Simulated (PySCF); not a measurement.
# C₄H₆MgO₄: magnetic properties

Wanted: magnetic properties for C₄H₆MgO₄ (`CC1[O][Mg]2([O]C(C)=[O]->2)<-[O]=1`).

Programs: PySCF 2.14.0, with routines of our own; each step states its level. All values are computed. Atoms count from 0.

### Step 1. The starting structure

15 atoms, charge 0, multiplicity 1; geometry from: GFN2-xTB.

### Step 2. Magnetic properties: GIAO BP86/def2-SVP

Job settings and geometry (Å):

```
{"job": {"kind": "mag", "xc": "BP86", "basis": "def2-SVP"}, "charge": 0, "multiplicity": 1}
Mg    -0.001020     0.037980     0.001300
O      0.648030     0.031910     1.792020
C      1.777820     0.001820     1.257800
C      3.006940    -0.030250     2.127720
O      1.905070     0.009650     0.014660
H      2.782760    -0.535360     3.062580
H      3.294960     0.997070     2.343590
H      3.819150    -0.521100     1.599770
O     -1.278120     1.107170    -0.922110
C     -1.771790     0.011520    -1.266500
C     -3.000960    -0.006300    -2.136430
O     -1.270830    -1.069860    -0.889790
H     -3.033240     0.890150    -2.748290
H     -3.874010    -0.021970    -1.486400
H     -3.004750    -0.902430    -2.749930
```

Method: GIAO BP86/def2-SVP magnetisability, rotational g tensor and spin-rotation constants, non-relativistic, gas phase.

Command:

```sh
> OMP_NUM_THREADS=1 python excited_run.py task.json out
```

The driver reads the jobs from task.json and runs them one after another.

Log:

```text
coarse grid: 14032 points
cycle   1  E = -656.2451699871  dE =  1.654e+00  |g| = 1.470e+00  |ddm| = 4.492e+00
cycle   2  E = -655.2037243064  dE =  1.041e+00  |g| = 2.752e+00  |ddm| = 3.691e+00
cycle   3  E = -656.6422214259  dE = -1.438e+00  |g| = 2.311e-01  |ddm| = 2.573e+00
cycle   4  E = -656.6538533363  dE = -1.163e-02  |g| = 8.866e-02  |ddm| = 3.109e-01
cycle   5  E = -656.6557659542  dE = -1.913e-03  |g| = 1.673e-02  |ddm| = 8.555e-02
cycle   6  E = -656.6557997917  dE = -3.384e-05  |g| = 1.171e-02  |ddm| = 2.218e-02
cycle   7  E = -656.6558248531  dE = -2.506e-05  |g| = 3.216e-03  |ddm| = 1.100e-02
cycle   8  E = -656.6558263991  dE = -1.546e-06  |g| = 3.765e-04  |ddm| = 3.135e-03
final grid: 133432 points
cycle   9  E = -656.7970140824  dE = -5.205e-05  |g| = 1.025e-02  |ddm| = 3.422e-02
cycle  10  E = -656.7969595047  dE =  5.458e-05  |g| = 1.966e-02  |ddm| = 2.244e-02
cycle  11  E = -656.7970333627  dE = -7.386e-05  |g| = 1.345e-03  |ddm| = 1.547e-02
cycle  12  E = -656.7970336289  dE = -2.663e-07  |g| = 5.620e-04  |ddm| = 1.564e-03
cycle  13  E = -656.7970337021  dE = -7.320e-08  |g| = 2.768e-04  |ddm| = 6.367e-04
cycle  14  E = -656.7970337170  dE = -1.484e-08  |g| = 4.528e-05  |ddm| = 2.542e-04
cycle  15  E = -656.7970337174  dE = -4.331e-10  |g| = 6.057e-06  |ddm| = 7.099e-05
converged SCF energy = -656.7970337174

Magnetisability tensor (1e-30 J/T^2)
    -1124.87        5.96       12.02
        5.96    -1153.18        4.03
       12.02        4.03    -1150.07
isotropic -1142.71   principal values   -1156.25  -1153.25  -1118.63
isotropic susceptibility -68.816 1e-6 cm^3/mol

Inertial axes            a          b          c
rot. const./GHz      6.1463     0.6868     0.6868
chi total           -67.569    -69.439    -69.439
chi diamagnetic    -290.030  -1862.930  -1862.930
chi paramagnetic    222.461   1793.491   1793.491
quadrupole/D A       15.120     -7.560     -7.560
g nuclear            0.5422     0.5724     0.5724
g electronic        -0.6424    -0.5787    -0.5786
g total             -0.1002    -0.0063    -0.0063

Spin-rotation constants (kHz, H = +C I.J)
atom  isotope        aa         bb         cc
  5     1H       -0.517     -0.037     -0.037
  6     1H       -0.505     -0.038     -0.038
  7     1H       -0.518     -0.037     -0.037
 12     1H       -0.502     -0.038     -0.038
 13     1H       -0.519     -0.037     -0.037
 14     1H       -0.520     -0.037     -0.037
  0   25Mg*      -0.353     -0.055     -0.055
  1    17O*      -2.200     -0.163     -0.162
  2    13C*       2.799      0.228      0.228
  3    13C*       0.705      0.101      0.101
* in the singly substituted isotopologue
```

It took 47 s on 1 thread of Arm Neoverse N1, shared host; peak memory 0.54 GiB.

Key values:

| quantity | value |
| --- | --- |
| magnetisability | -1143·10⁻³⁰ J/T² |
| molar susceptibility | -68.8·10⁻⁶ cm³/mol |
| rotational g (a, b, c) | -0.1002, -0.0063, -0.0063 |

### Step 3. Magnetic properties: GIAO HSE06/def2-SVP

The job, as its differences from that of step 2:

```diff
@@ -1,2 +1,2 @@
-{"job": {"kind": "mag", "xc": "BP86", "basis": "def2-SVP"}, "charge": 0, "multiplicity": 1}
+{"job": {"kind": "mag", "xc": "HSE06", "basis": "def2-SVP"}, "charge": 0, "multiplicity": 1}
 Mg    -0.001020     0.037980     0.001300
```

With the program's defaults for keys left out, this is: GIAO HSE06/def2-SVP magnetisability, rotational g tensor and spin-rotation constants, non-relativistic, gas phase.

Log:

```text
coarse grid: 14032 points
cycle   1  E = -655.8209162588  dE =  1.743e+00  |g| = 1.315e+00  |ddm| = 4.381e+00
cycle   2  E = -655.3729126229  dE =  4.480e-01  |g| = 2.041e+00  |ddm| = 2.703e+00
cycle   3  E = -656.1375915257  dE = -7.647e-01  |g| = 1.337e-01  |ddm| = 1.746e+00
cycle   4  E = -656.1416534379  dE = -4.062e-03  |g| = 4.357e-02  |ddm| = 1.745e-01
cycle   5  E = -656.1421281054  dE = -4.747e-04  |g| = 5.569e-03  |ddm| = 4.263e-02
cycle   6  E = -656.1421324895  dE = -4.384e-06  |g| = 3.384e-03  |ddm| = 8.049e-03
cycle   7  E = -656.1421344725  dE = -1.983e-06  |g| = 1.193e-03  |ddm| = 3.401e-03
final grid: 133432 points
cycle   8  E = -656.2385079617  dE = -3.552e-05  |g| = 5.352e-03  |ddm| = 2.494e-02
cycle   9  E = -656.2385021048  dE =  5.857e-06  |g| = 7.438e-03  |ddm| = 1.074e-02
cycle  10  E = -656.2385137205  dE = -1.162e-05  |g| = 1.942e-03  |ddm| = 7.019e-03
cycle  11  E = -656.2385144419  dE = -7.214e-07  |g| = 3.101e-04  |ddm| = 1.727e-03
cycle  12  E = -656.2385144602  dE = -1.828e-08  |g| = 1.084e-04  |ddm| = 3.457e-04
cycle  13  E = -656.2385144622  dE = -2.012e-09  |g| = 2.823e-05  |ddm| = 9.883e-05
cycle  14  E = -656.2385144624  dE = -1.389e-10  |g| = 4.064e-06  |ddm| = 3.025e-05
converged SCF energy = -656.2385144624

Magnetisability tensor (1e-30 J/T^2)
    -1141.16        5.32       12.22
        5.32    -1168.74        3.59
       12.22        3.59    -1165.02
isotropic -1158.31   principal values   -1171.27  -1168.81  -1134.84
isotropic susceptibility -69.755 1e-6 cm^3/mol

Inertial axes            a          b          c
rot. const./GHz      6.1463     0.6868     0.6868
chi total           -68.511    -70.377    -70.377
chi diamagnetic    -290.202  -1862.268  -1862.268
chi paramagnetic    221.691   1791.891   1791.891
quadrupole/D A       16.063     -8.032     -8.032
g nuclear            0.5422     0.5724     0.5724
g electronic        -0.6401    -0.5782    -0.5781
g total             -0.0979    -0.0058    -0.0058

Spin-rotation constants (kHz, H = +C I.J)
atom  isotope        aa         bb         cc
  5     1H       -0.513     -0.038     -0.038
  6     1H       -0.501     -0.038     -0.038
  7     1H       -0.515     -0.037     -0.037
 12     1H       -0.498     -0.038     -0.038
 13     1H       -0.514     -0.038     -0.038
 14     1H       -0.517     -0.037     -0.037
  0   25Mg*      -0.328     -0.052     -0.052
  1    17O*      -2.183     -0.159     -0.158
  2    13C*       2.849      0.230      0.230
  3    13C*       0.672      0.098      0.098
* in the singly substituted isotopologue
```

Wall time 68 s (1 thread of Arm Neoverse N1, shared host); peak memory 0.84 GiB.

In short:

| quantity | value |
| --- | --- |
| magnetisability | -1158·10⁻³⁰ J/T² |
| molar susceptibility | -69.8·10⁻⁶ cm³/mol |
| rotational g (a, b, c) | -0.0979, -0.0058, -0.0058 |

### Step 4. Magnetic properties side by side

| level | ξ (10⁻³⁰ J/T²) | g(a) | g(b) | gap (eV) | functions | time |
| --- | --- | --- | --- | --- | --- | --- |
| GIAO BP86/def2-SVP | -1143 | -0.1002 | -0.0063 | 6.07 | 160 | 47 s |
| GIAO HSE06/def2-SVP | -1158 | -0.0979 | -0.0058 | 8.14 | 160 | 68 s |

### Step 5. What came out

```
                                           quantity                      value
       magnetisability (step 2, GIAO BP86/def2-SVP)           -1143·10⁻³⁰ J/T²
  molar susceptibility (step 2, GIAO BP86/def2-SVP)         -68.8·10⁻⁶ cm³/mol
rotational g (a, b, c) (step 2, GIAO BP86/def2-SVP)  -0.1002, -0.0063, -0.0063
                    magnetisability over the levels  -1158 to -1143·10⁻³⁰ J/T²
```

What this shows: The geometry comes from tight binding, which is rough for metal atoms, and these values hang on it. The magnetisability spreads by 1.4 % over 2 levels, from GIAO HSE06/def2-SVP (68 s) to GIAO BP86/def2-SVP (47 s); the runs took 47 s to 68 s. Two levels can agree by chance, so this spread shows no convergence. Vibrational averaging and real surroundings are missing from these values.
